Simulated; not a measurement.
# B2Se: a trial structure relaxed, part 2 of 3

Where does B2Se go from the start given, anti-CdBr2 type (P6_3mc, No. 186)?

DFT PBE, scalar-relativistic, plane waves, PAW. The steps go on from the part before.

### 3 Rough relaxation on the coarse mesh (candidate A)


input.yaml

```yaml
crystal:
  lattice:
    - [3.120104371, 0.0, 0.0]
    - [-1.5600521855, 2.7020896477, 0.0]
    - [0.0, 0.0, 9.8347895255]
  atoms:
    - { symbol: B, position: [0.3333333333, 0.6666666667, 0.0] }
    - { symbol: B, position: [0.6666666667, 0.3333333333, 0.5] }
    - { symbol: B, position: [0.0, 0.0, 0.25] }
    - { symbol: B, position: [0.0, 0.0, 0.75] }
    - { symbol: Se, position: [0.3333333333, 0.6666666667, 0.375] }
    - { symbol: Se, position: [0.6666666667, 0.3333333333, 0.875] }
basis:
  ecutwfc: 420
kpoints:
  mp_grid: { grid: [6, 6, 2] }
hamiltonian:
  xc: pbe
scf:
  occupations: { method: gaussian, width: 0.1 }
  lower_state_search: "off"
output:
  forces: true
  stress: true
  eigenvalues: true
relax:
  adjacent_minimum: "off"
  f_tol: 0.04
  max_steps: 70
  cell: { stress_tol: 0.4 }
```

Command:

```console
$ dft run input.yaml --threads 1 --pin off --max-ram 2560MiB --backend cpu --events-out ev --progress --plain --runs-dir out
```

Standard output:

```text
Warning: RAYON_NUM_THREADS=1 ignored (pool sized by the plan → 1); use --threads N
Engine: dft, aarch64-unknown-linux-gnu
Pseudopotentials: kind: paw
Pseudopotential: B, paw, valence charge 3, recommended cutoff 420 eV (normal), B.paw
Pseudopotential: Se, paw, valence charge 16, recommended cutoff 420 eV (normal), Se.paw
Functional definition: PBE
  parameter kappa = 0.804
  parameter beta = 0.06672455060314922
  exchange = pbe_x(kappa = kappa, mu = beta*pi^2/3)
  correlation = pbe_c(beta = beta)
Crystal: 6 atoms, lattice volume = 82.915 Å³
Basis set: ecut = 420 eV, 1617 PW (Γ), exchange–correlation on 48×48×144 points (8 copies of the dense FFT grid, shifted against one another)
Bands: 28, of which v1, the nominal top of the filled ones, is band 22 counted from 1 (21 counted from 0)
Symmetry: 12 space group operations
Space group: P63mc (ITA 186), of the structure as read, at distance tolerance 4.4e-5 Å
k-points: 14 of 72
Non-local potential: B, projectors of the file, l = 0: 2, l = 1: 2, l = 2: 1
Non-local potential: Se, projectors of the file, l = 0: 2, l = 1: 2, l = 2: 3, l = 3: 1
PAW form: soft (Blöchl's): semilocal exchange-correlation on the pseudo side does not see the compensation charge
PAW one-centre angular grid: B, 110 points (default); XC on 64 Gauss nodes
PAW one-centre angular grid: Se, 590 points (default); XC on 64 Gauss nodes
Initial density: superposition of atomic densities (neutral atoms: chi_scale 0, normalization atom), corrected by the library's trained network
Initial wavefunctions: pseudopotential atomic-orbital guess
Functional: x = pbe(κ = 0.804, μ = 0.2195149727645171), c = pbe(β = 0.06672455060314922)
SCF iter   1: F=—  HF=-11549.879122 eV  |F-HF|=—  |Δ(HF+E_count)|=         —  Δρ=3.22e-3  dr2=5.02e-3  ethr=1.77e-3  ⟨swp⟩=5.1  Hψ=1668  notcnv=0
preconditioner: auto → Kerker (q_TF=auto, 2.455 Å⁻¹)  [metal: Δε(μ)=0.030 eV  Ē_g=8.829 eV  σ=0.100 eV  W_gap=0.17  n_scr=24 (ndim 8)  ℏωp=20.0 eV  f_vac=0.000  D(μ)=7.04/eV (n_scr^D=66)]
SCF iter   2: F=—  HF=-11549.881093 eV  |F-HF|=—  |Δ(HF+E_count)|=   1.97e-3  Δρ=1.93e-3  dr2=1.89e-3  ethr=1.14e-5  ⟨swp⟩=1.6  Hψ=541  notcnv=0
SCF iter   3: F=—  HF=-11549.882534 eV  |F-HF|=—  |Δ(HF+E_count)|=   1.44e-3  Δρ=3.20e-4  dr2=1.12e-4  ethr=4.29e-6  ⟨swp⟩=2.0  Hψ=513  notcnv=0
SCF iter   4: F=—  HF=-11549.882567 eV  |F-HF|=—  |Δ(HF+E_count)|=   3.30e-5  Δρ=1.19e-4  dr2=1.45e-5  ethr=2.54e-7  ⟨swp⟩=2.4  Hψ=617  notcnv=0
SCF iter   5: F=—  HF=-11549.882588 eV  |F-HF|=—  |Δ(HF+E_count)|=   2.11e-5  Δρ=5.05e-5  dr2=3.64e-6  ethr=3.30e-8  ⟨swp⟩=2.0  Hψ=681  notcnv=0
SCF iter   6: F=—  HF=-11549.882588 eV  |F-HF|=—  |Δ(HF+E_count)|=   7.20e-7  Δρ=2.22e-5  dr2=5.18e-7  ethr=8.28e-9  ⟨swp⟩=2.0  Hψ=679  notcnv=0
SCF iter   7: F=-11549.882588 eV  HF=-11549.882588 eV  |F-HF|=2.56e-8  |Δ(HF+E_count)|=   3.72e-7  Δρ=7.12e-6  dr2=7.28e-8  ethr=2.27e-10  ⟨swp⟩=7.0  Hψ=1561  notcnv=0
SCF 1 converged in 7 iterations: F = -11549.882588 eV  dr2 = 7.28e-8
relax step   1: F+E_penalty+E_count = -11549.88258800 eV  Δ(F+E_penalty+E_count) = +0.000e0 eV  max|allowed force component| = 1.485e0 eV/Å  Δτ_max = 0.0000 Å  P = +4.594 GPa  Ω = 82.915 Å³  (7 SCF iters, dr2 threshold 1.00e-7 eV, accepted)
Crystal: 6 atoms, lattice volume = 80.743 Å³
Basis set: ecut = 420 eV, 1555 PW (Γ), exchange–correlation on 48×48×144 points (8 copies of the dense FFT grid, shifted against one another)
Initial density: handed on by an earlier stage of this run
Initial wavefunctions: those handed on with the density
iter 1 solved again at ethr=3.61e-5 eV; its pass at ethr=3.10e-3 eV (dr2=1.59e-2 eV) is discarded
SCF iter   1: F=—  HF=-11550.771410 eV  |F-HF|=—  |Δ(HF+E_count)|=         —  Δρ=4.58e-3  dr2=1.64e-2  ethr=3.61e-5  ⟨swp⟩=1.9  Hψ=2510  notcnv=0
preconditioner: auto → Kerker (q_TF=auto, 2.466 Å⁻¹)  [metal: Δε(μ)=0.045 eV  Ē_g=8.775 eV  σ=0.100 eV  W_gap=0.25  n_scr=24 (ndim 8)  ℏωp=20.2 eV  f_vac=0.000  D(μ)=7.53/eV (n_scr^D=96)]
SCF iter   2: F=—  HF=-11550.771104 eV  |F-HF|=—  |Δ(HF+E_count)|=   3.06e-4  Δρ=2.86e-3  dr2=7.44e-3  ethr=3.61e-5  ⟨swp⟩=1.0  Hψ=392  notcnv=0
SCF iter   3: F=—  HF=-11550.770625 eV  |F-HF|=—  |Δ(HF+E_count)|=   4.79e-4  Δρ=4.43e-4  dr2=2.04e-4  ethr=1.69e-5  ⟨swp⟩=2.0  Hψ=500  notcnv=0
SCF iter   4: F=—  HF=-11550.770656 eV  |F-HF|=—  |Δ(HF+E_count)|=   3.13e-5  Δρ=1.76e-4  dr2=2.05e-5  ethr=4.64e-7  ⟨swp⟩=2.5  Hψ=688  notcnv=0
SCF iter   5: F=—  HF=-11550.770655 eV  |F-HF|=—  |Δ(HF+E_count)|=   9.10e-7  Δρ=5.81e-5  dr2=3.24e-6  ethr=4.67e-8  ⟨swp⟩=2.0  Hψ=669  notcnv=0
SCF iter   6: F=-11550.770656 eV  HF=-11550.770656 eV  |F-HF|=8.54e-9  |Δ(HF+E_count)|=   5.91e-7  Δρ=1.96e-5  dr2=4.44e-7  ethr=1.36e-9  ⟨swp⟩=6.8  Hψ=1976  notcnv=0
SCF 2 converged in 6 iterations: F = -11550.770656 eV  dr2 = 4.44e-7
relax step   2: F+E_penalty+E_count = -11550.77065562 eV  Δ(F+E_penalty+E_count) = -8.881e-1 eV  max|allowed force component| = 1.423e0 eV/Å  Δτ_max = 0.1051 Å  P = -1.584 GPa  Ω = 80.743 Å³  energy of the carried Pulay correction = +1.184e-3 eV  (6 SCF iters, dr2 threshold 6.00e-7 eV, accepted)
Crystal: 6 atoms, lattice volume = 76.979 Å³
Basis set: ecut = 420 eV, 1505 PW (Γ), exchange–correlation on 48×48×144 points (8 copies of the dense FFT grid, shifted against one another)
iter 1 solved again at ethr=1.07e-4 eV; its pass at ethr=3.10e-3 eV (dr2=4.73e-2 eV) is discarded
SCF iter   1: F=—  HF=-11551.678924 eV  |F-HF|=—  |Δ(HF+E_count)|=         —  Δρ=5.43e-3  dr2=4.76e-2  ethr=1.07e-4  ⟨swp⟩=1.9  Hψ=2589  notcnv=0
preconditioner: auto → Resta (q_TF=auto, 2.485 Å⁻¹)  ε∞=6.3  [insulator: Δε(μ)=0.181 eV  Ē_g=9.002 eV  σ=0.100 eV  W_gap=0.66  n_scr=24 (ndim 8)  ℏωp=20.7 eV  f_vac=0.000  D(μ)=5.07/eV (n_scr^D=50)  ε∞_Penn≈6.3]
SCF iter   2: F=—  HF=-11551.670965 eV  |F-HF|=—  |Δ(HF+E_count)|=   7.96e-3  Δρ=3.01e-3  dr2=1.34e-2  ethr=1.07e-4  ⟨swp⟩=1.6  Hψ=421  notcnv=0
SCF iter   3: F=—  HF=-11551.668572 eV  |F-HF|=—  |Δ(HF+E_count)|=   2.39e-3  Δρ=5.99e-4  dr2=2.19e-4  ethr=3.05e-5  ⟨swp⟩=2.0  Hψ=663  notcnv=0
SCF iter   4: F=—  HF=-11551.668250 eV  |F-HF|=—  |Δ(HF+E_count)|=   3.22e-4  Δρ=4.11e-4  dr2=7.77e-5  ethr=4.97e-7  ⟨swp⟩=2.0  Hψ=701  notcnv=0
SCF iter   5: F=—  HF=-11551.668264 eV  |F-HF|=—  |Δ(HF+E_count)|=   1.36e-5  Δρ=5.83e-5  dr2=3.26e-6  ethr=1.77e-7  ⟨swp⟩=2.0  Hψ=690  notcnv=0
SCF iter   6: F=—  HF=-11551.668260 eV  |F-HF|=—  |Δ(HF+E_count)|=   3.99e-6  Δρ=2.01e-5  dr2=2.72e-7  ethr=1.36e-9  ⟨swp⟩=7.4  Hψ=2090  notcnv=0
SCF iter   7: F=-11551.668260 eV  HF=-11551.668260 eV  |F-HF|=4.76e-9  |Δ(HF+E_count)|=   1.79e-7  Δρ=3.15e-6  dr2=5.89e-9  ethr=6.18e-10  ⟨swp⟩=5.6  Hψ=1710  notcnv=0
SCF 3 converged in 7 iterations: F = -11551.668260 eV  dr2 = 5.89e-9
relax step   3: F+E_penalty+E_count = -11551.66825967 eV  Δ(F+E_penalty+E_count) = -8.976e-1 eV  max|allowed force component| = 1.648e0 eV/Å  Δτ_max = 0.1077 Å  P = -4.259 GPa  Ω = 76.979 Å³  energy of the carried Pulay correction = +3.314e-3 eV  (7 SCF iters, dr2 threshold 6.00e-7 eV, accepted)
[... from here on, the SCF cycles and remarks between the steps are left out ...]
relax step   4: F+E_penalty+E_count = -11552.65416288 eV  Δ(F+E_penalty+E_count) = -9.859e-1 eV  max|allowed force component| = 1.676e0 eV/Å  Δτ_max = 0.1308 Å  P = -3.825 GPa  Ω = 72.128 Å³  energy of the carried Pulay correction = +6.210e-3 eV  (7 SCF iters, dr2 threshold 6.00e-7 eV, accepted)
relax step   5: F+E_penalty+E_count = -11554.08630560 eV  Δ(F+E_penalty+E_count) = -1.432e0 eV  max|allowed force component| = 2.148e0 eV/Å  Δτ_max = 0.1965 Å  P = -3.828 GPa  Ω = 67.254 Å³  energy of the carried Pulay correction = +9.310e-3 eV  (6 SCF iters, dr2 threshold 6.00e-7 eV, accepted)
relax step   6: F+E_penalty+E_count = -11555.24390816 eV  Δ(F+E_penalty+E_count) = -1.158e0 eV  max|allowed force component| = 1.678e0 eV/Å  Δτ_max = 0.1973 Å  P = +2.123 GPa  Ω = 63.552 Å³  energy of the carried Pulay correction = +1.180e-2 eV  (7 SCF iters, dr2 threshold 6.00e-7 eV, accepted)
relax step   7: F+E_penalty+E_count = -11555.93663784 eV  Δ(F+E_penalty+E_count) = -6.927e-1 eV  max|allowed force component| = 1.007e0 eV/Å  Δτ_max = 0.1951 Å  P = +2.741 GPa  Ω = 64.784 Å³  energy of the carried Pulay correction = +1.096e-2 eV  (6 SCF iters, dr2 threshold 6.00e-7 eV, accepted)
relax step   8: F+E_penalty+E_count = -11556.70328063 eV  Δ(F+E_penalty+E_count) = -7.666e-1 eV  max|allowed force component| = 1.155e0 eV/Å  Δτ_max = 0.1855 Å  P = +3.162 GPa  Ω = 67.333 Å³  energy of the carried Pulay correction = +9.258e-3 eV  (7 SCF iters, dr2 threshold 6.00e-7 eV, accepted)
relax step   9: F+E_penalty+E_count = -11557.49088915 eV  Δ(F+E_penalty+E_count) = -7.876e-1 eV  max|allowed force component| = 4.215e-1 eV/Å  Δτ_max = 0.1950 Å  P = +4.155 GPa  Ω = 70.539 Å³  energy of the carried Pulay correction = +7.199e-3 eV  (7 SCF iters, dr2 threshold 6.00e-7 eV, accepted)
relax step  10: F+E_penalty+E_count = -11557.98553334 eV  Δ(F+E_penalty+E_count) = -4.946e-1 eV  max|allowed force component| = 4.129e-2 eV/Å  Δτ_max = 0.0861 Å  P = +1.500 GPa  Ω = 73.803 Å³  energy of the carried Pulay correction = +5.189e-3 eV  (6 SCF iters, dr2 threshold 6.00e-7 eV, accepted)
relax step  11: F+E_penalty+E_count = -11558.22086101 eV  Δ(F+E_penalty+E_count) = -2.353e-1 eV  max|allowed force component| = 2.525e-1 eV/Å  Δτ_max = 0.0466 Å  P = -0.728 GPa  Ω = 76.541 Å³  energy of the carried Pulay correction = +3.568e-3 eV  (6 SCF iters, dr2 threshold 6.00e-7 eV, accepted)
relax step  12: F+E_penalty+E_count = -11558.08834412 eV  Δ(F+E_penalty+E_count) = +1.325e-1 eV  max|allowed force component| = 1.418e0 eV/Å  Δτ_max = 0.1175 Å  P = -2.937 GPa  Ω = 79.552 Å³  energy of the carried Pulay correction = +1.847e-3 eV  (6 SCF iters, dr2 threshold 6.00e-7 eV, rejected (line search))
relax step  13: F+E_penalty+E_count = -11558.29424729 eV  Δ(F+E_penalty+E_count) = -7.339e-2 eV  max|allowed force component| = 8.333e-2 eV/Å  Δτ_max = 0.0445 Å  P = +1.427 GPa  Ω = 76.963 Å³  energy of the carried Pulay correction = +3.323e-3 eV  (9 SCF iters, accepted)
relax step  14: F+E_penalty+E_count = -11558.32758098 eV  Δ(F+E_penalty+E_count) = -3.333e-2 eV  max|allowed force component| = 9.394e-2 eV/Å  Δτ_max = 0.0241 Å  P = +0.822 GPa  Ω = 78.715 Å³  energy of the carried Pulay correction = +2.319e-3 eV  (7 SCF iters, dr2 threshold 6.00e-7 eV, accepted)
relax step  15: F+E_penalty+E_count = -11558.36658461 eV  Δ(F+E_penalty+E_count) = -3.900e-2 eV  max|allowed force component| = 1.608e-1 eV/Å  Δτ_max = 0.0133 Å  P = -0.176 GPa  Ω = 80.836 Å³  energy of the carried Pulay correction = +1.133e-3 eV  (7 SCF iters, dr2 threshold 6.00e-7 eV, accepted)
relax step  16: F+E_penalty+E_count = -11558.37751807 eV  Δ(F+E_penalty+E_count) = -1.093e-2 eV  max|allowed force component| = 8.623e-2 eV/Å  Δτ_max = 0.0414 Å  P = +0.547 GPa  Ω = 82.697 Å³  energy of the carried Pulay correction = +1.173e-4 eV  (6 SCF iters, dr2 threshold 6.00e-7 eV, accepted)
relax step  17: F+E_penalty+E_count = -11558.37828694 eV  Δ(F+E_penalty+E_count) = -7.689e-4 eV  max|allowed force component| = 1.616e-1 eV/Å  Δτ_max = 0.0198 Å  P = +0.441 GPa  Ω = 83.658 Å³  energy of the carried Pulay correction = -3.978e-4 eV  (6 SCF iters, dr2 threshold 6.00e-7 eV, accepted)
relax step  18: F+E_penalty+E_count = -11558.38026398 eV  Δ(F+E_penalty+E_count) = -1.977e-3 eV  max|allowed force component| = 1.899e-2 eV/Å  Δτ_max = 0.0033 Å  P = +0.014 GPa  Ω = 83.916 Å³  energy of the carried Pulay correction = -5.355e-4 eV  (6 SCF iters, dr2 threshold 6.00e-7 eV, accepted)
Basis set: ecut = 420 eV, 1609 PW (Γ), exchange–correlation on 48×48×150 points (8 copies of the dense FFT grid, shifted against one another)
Initial wavefunctions: pseudopotential atomic-orbital guess (no wavefunctions were taken with the density)
iter 1 solved again at ethr=1.57e-7 eV; its pass at ethr=3.10e-3 eV (dr2=6.91e-5 eV) is discarded
SCF iter   1: F=—  HF=-11558.378998 eV  |F-HF|=—  |Δ(HF+E_count)|=         —  Δρ=7.87e-4  dr2=1.66e-5  ethr=1.57e-7  ⟨swp⟩=2.7  Hψ=2603  notcnv=0
preconditioner: auto → none  [insulator: Δε(μ)=0.290 eV  Ē_g=9.229 eV  σ=0.100 eV  W_gap=0.70  n_scr=14 (ndim 8)  ℏωp=19.9 eV  f_vac=0.000  D(μ)=2.23/eV (n_scr^D=6)  ε∞_Penn≈5.6]
SCF iter   2: F=—  HF=-11558.382848 eV  |F-HF|=—  |Δ(HF+E_count)|=   3.85e-3  Δρ=3.94e-4  dr2=4.67e-6  ethr=3.77e-8  ⟨swp⟩=2.0  Hψ=516  notcnv=0
SCF iter   3: F=—  HF=-11558.384097 eV  |F-HF|=—  |Δ(HF+E_count)|=   1.25e-3  Δρ=6.69e-5  dr2=3.34e-6  ethr=1.06e-8  ⟨swp⟩=2.0  Hψ=551  notcnv=0
SCF iter   4: F=—  HF=-11558.384123 eV  |F-HF|=—  |Δ(HF+E_count)|=   2.55e-5  Δρ=8.07e-6  dr2=2.70e-8  ethr=7.59e-9  ⟨swp⟩=2.0  Hψ=490  notcnv=0
iter 5 did not close the SCF: its close was put off for the readings that it lacked (scf_convergence_deferred on its scf_iter line)
SCF iter   5: F=-11558.384123 eV  HF=-11558.384123 eV  |F-HF|=8.33e-9  |Δ(HF+E_count)|=   2.98e-7  Δρ=2.12e-6  dr2=2.02e-9  ethr=6.14e-11  ⟨swp⟩=2.0  Hψ=535  notcnv=0
SCF iter   6: F=-11558.384123 eV  HF=-11558.384123 eV  |F-HF|=6.18e-11  |Δ(HF+E_count)|=   9.13e-9  Δρ=2.24e-7  dr2=6.97e-11  ethr=4.58e-12  ⟨swp⟩=2.8  Hψ=1429  notcnv=0
SCF 19 converged in 6 iterations: F = -11558.384123 eV  dr2 = 6.97e-11
relax step  19: F+E_penalty+E_count = -11558.38412311 eV  Δ(F+E_penalty+E_count) = -3.859e-3 eV  max|allowed force component| = 1.952e-2 eV/Å  Δτ_max = 0.0000 Å  P = +0.087 GPa  Ω = 83.916 Å³  stress off target by 3.15e-1 GPa  SCF on the basis re-selected at this cell (its energy is not comparable with the rows above)  (6 SCF iters)
basis re-selected at this cell: Δ(F+E_penalty+E_count) = -3.859e-3 eV, ΔP = +0.073 GPa vs the last step (what re-selecting the basis moved, of the pressure what is left beyond the Pulay correction that the steps carried, after the strain that the cell walked since its last selection, with what the two solves' SCF thresholds leave and, on support functions, any second-order correction that the steps lacked; it is no measure of the basis error at this ecutwfc). The dense FFT grid was sized anew with the basis: this SCF ran on 24×24×75 points, the steps before it on 24×24×72, so part of this shift can come from that change (see relax.cell in the input reference). This SCF's stress stands 3.15e-1 GPa from its target on what of the cell is left free (relax.cell.stress_tol is 4.00e-1 GPa) and its largest allowed force component is 1.95e-2 eV/Å (relax.f_tol is 4.00e-2 eV/Å): within both
SCF converged after 6 iterations
Free energy (F): -11558.384123 eV
Harris-Foulkes:  -11558.384123 eV  (|F-HF|=6.18e-11)
Internal energy: -11558.372973 eV  (E = F + TS)
E sigma→0 (E₀):  -11558.378548 eV
Entropy (-TS):   -0.011150 eV (-1.858 meV/atom)
Fermi energy:    7.463687 eV
--- Per-component energies (eV) ---
  E_band       = -771.534125
  E_kinetic    = 416.536144
  E_local      = -5670.490427  (includes V_loc(G=0)·N_el)
  E_nonlocal   = -1137.282477
  E_hartree    = 2769.131877
  E_xc         = -331.951497
  E_vxc        = -342.228344  (∫ρ·V_xc dr)
  E_paw        = -4138.686406  (= ΣΔE_a)
  E_vpaw       = 423.668216  (= ΣTr[D̂ρ^β])
  E_aug_tail   = -0.001182  (compensation charges beyond the density's cutoff)
  E_ewald      = -3465.629006
  E_smearing   = -0.011150  (= −TS)
  E_closure    = 0.000000  (closes the sum)
  Σ components = -11558.384123   (vs F -11558.384123, Δ=0.00e0)
--- Forces (eV/Å), atoms counted from 1 ---
  atom   1  B      0.00000000     0.00000000    -0.01952855
  atom   2  B      0.00000000    -0.00000000    -0.01952855
  atom   3  B     -0.00000000    -0.00000000     0.01299102
  atom   4  B      0.00000000     0.00000000     0.01299102
  atom   5  Se     0.00000000     0.00000000     0.00652441
  atom   6  Se    -0.00000000    -0.00000000     0.00652441
  max |Σ_I F_I| component: 2.62e-5 eV/Å
--- Stress (GPa, compression-positive) ---
       -0.027011       0.000000       0.000000
        0.000000      -0.027011       0.000000
        0.000000       0.000000       0.314883
  P = ⅓ Tr σ = 0.0870 GPa (0.870 kbar)
--- Band table (eV; the first three rows and the last of 14) ---
  k-point 0: bands = ["-40.8159", "-40.8159", "-40.8159", "-40.8159", "-40.7655", "-40.7655", "-40.7645", "-40.7645", "-40.7645", "-40.7645", "-8.1717", "-8.0998", "-2.9912", "-2.3448", "1.7435", "3.7246", "7.8686", "8.3885", "8.3885", "8.3953", "8.3953", "10.8133", "10.8133", "10.8472", "10.8472", "11.2402", "14.5884", "15.0883"]
  k-point 1: bands = ["-40.8159", "-40.8159", "-40.8159", "-40.8159", "-40.7655", "-40.7655", "-40.7645", "-40.7645", "-40.7645", "-40.7645", "-8.1364", "-8.1364", "-2.6993", "-2.6993", "2.6268", "2.6268", "8.3919", "8.3919", "8.3919", "8.3919", "9.4816", "9.4816", "10.8301", "10.8301", "10.8301", "10.8301", "14.9775", "14.9775"]
  k-point 2: bands = ["-40.8160", "-40.8160", "-40.8128", "-40.8128", "-40.7657", "-40.7657", "-40.7648", "-40.7648", "-40.7638", "-40.7638", "-7.6905", "-7.6208", "-2.5215", "-1.9021", "2.2122", "4.0793", "6.0503", "6.1474", "7.5018", "7.5714", "8.4077", "8.5440", "8.7419", "10.1352", "10.2873", "11.4434", "14.6695", "14.9973"]
  k-point 13: bands = ["-40.8089", "-40.8089", "-40.8089", "-40.8089", "-40.7679", "-40.7679", "-40.7678", "-40.7678", "-40.7579", "-40.7579", "-4.8963", "-4.8963", "0.9689", "0.9689", "1.6481", "1.6481", "2.2317", "2.2317", "4.2575", "4.2575", "4.7040", "4.7040", "6.2620", "6.2620", "10.2619", "10.2619", "13.5851", "13.5851"]
--- Relaxed structure (18 steps of the walk, 17 accepted, 1 SCFs on fresh bases) ---
  F+E_penalty+E_count = -11558.38412311 eV   max|allowed force component| = 1.952e-2 eV/Å   (the final SCF, on the basis selected at the relaxed cell)
  cell:  # Å, volume = 83.9161 Å³
    - [2.9927938292195204, -1.7455299340835203e-33, -7.900819701641197e-33]
    - [-1.4963969146097602, 2.5918354843934117, 2.9602065333283657e-18]
    - [-2.490394217816055e-32, 1.077425696509867e-17, 10.818356628042006]
  atoms:
    - { symbol: B, position: [0.33333333333333337, 0.6666666666666667, 0.15070884914576915] }
    - { symbol: B, position: [0.6666666666666666, 0.33333333333333337, 0.6507088491457693] }
    - { symbol: B, position: [-3.834820714738992e-18, -7.669641429477978e-18, 0.13611913310258364] }
    - { symbol: B, position: [-3.834820714738986e-18, -7.669641429477978e-18, 0.6361191331025836] }
    - { symbol: Se, position: [0.33333333333333337, 0.6666666666666667, 0.3381720177516473] }
    - { symbol: Se, position: [0.6666666666666666, 0.33333333333333337, 0.8381720177516474] }
```

Wall time 57 s (1 thread of Arm Neoverse V2, shared host); peak memory 0.32 GiB.

Step by step:

| step | E - E(step 1) (eV/cell) | largest force component (eV/Å) | pressure (GPa) | volume (Å³) |
| --- | --- | --- | --- | --- |
| 1 | 0.0000 | 1.4848 | 4.59 | 82.92 |
| 2 | -0.8881 | 1.4225 | -1.58 | 80.74 |
| 3 | -1.7857 | 1.6483 | -4.26 | 76.98 |
| 4 | -2.7716 | 1.6761 | -3.82 | 72.13 |
| 5 | -4.2037 | 2.1480 | -3.83 | 67.25 |
| 6 | -5.3613 | 1.6781 | 2.12 | 63.55 |
| 7 | -6.0540 | 1.0072 | 2.74 | 64.78 |
| 8 | -6.8207 | 1.1548 | 3.16 | 67.33 |
| 9 | -7.6083 | 0.4215 | 4.16 | 70.54 |
| 10 | -8.1029 | 0.0413 | 1.50 | 73.80 |
| 11 | -8.3383 | 0.2525 | -0.73 | 76.54 |
| 12 | -8.2058 | 1.4184 | -2.94 | 79.55 |
| 13 | -8.4117 | 0.0833 | 1.43 | 76.96 |
| 14 | -8.4450 | 0.0939 | 0.82 | 78.72 |
| 15 | -8.4840 | 0.1608 | -0.18 | 80.84 |
| 16 | -8.4949 | 0.0862 | 0.55 | 82.70 |
| 17 | -8.4957 | 0.1616 | 0.44 | 83.66 |
| 18 | -8.4977 | 0.0190 | 0.01 | 83.92 |
| 19 | -8.5015 | 0.0195 | 0.09 | 83.92 |

Step 1 is the start. Step 19 repeats the geometry before it on a plane-wave basis chosen anew for that cell, so its energy need not be comparable with the rows above. Step 12 was tried and not accepted.

|  | before | after | change |
| --- | --- | --- | --- |
| a (Å) | 3.120 | 2.993 | -4.1 % |
| b (Å) | 3.120 | 2.993 | -4.1 % |
| c (Å) | 9.835 | 10.818 | +10.0 % |
| volume (Å³/atom) | 13.82 | 13.99 | +1.2 % |
| shortest distance (Å) | 2.181 | 1.735 | -20.4 % |
| space group (0.01 Å) | P6_3mc | P6_3mc | same |

Forces and stress were held to the start's 12 operations: a distortion of lower symmetry was not tested.

(Continued in part 3 of 3.)
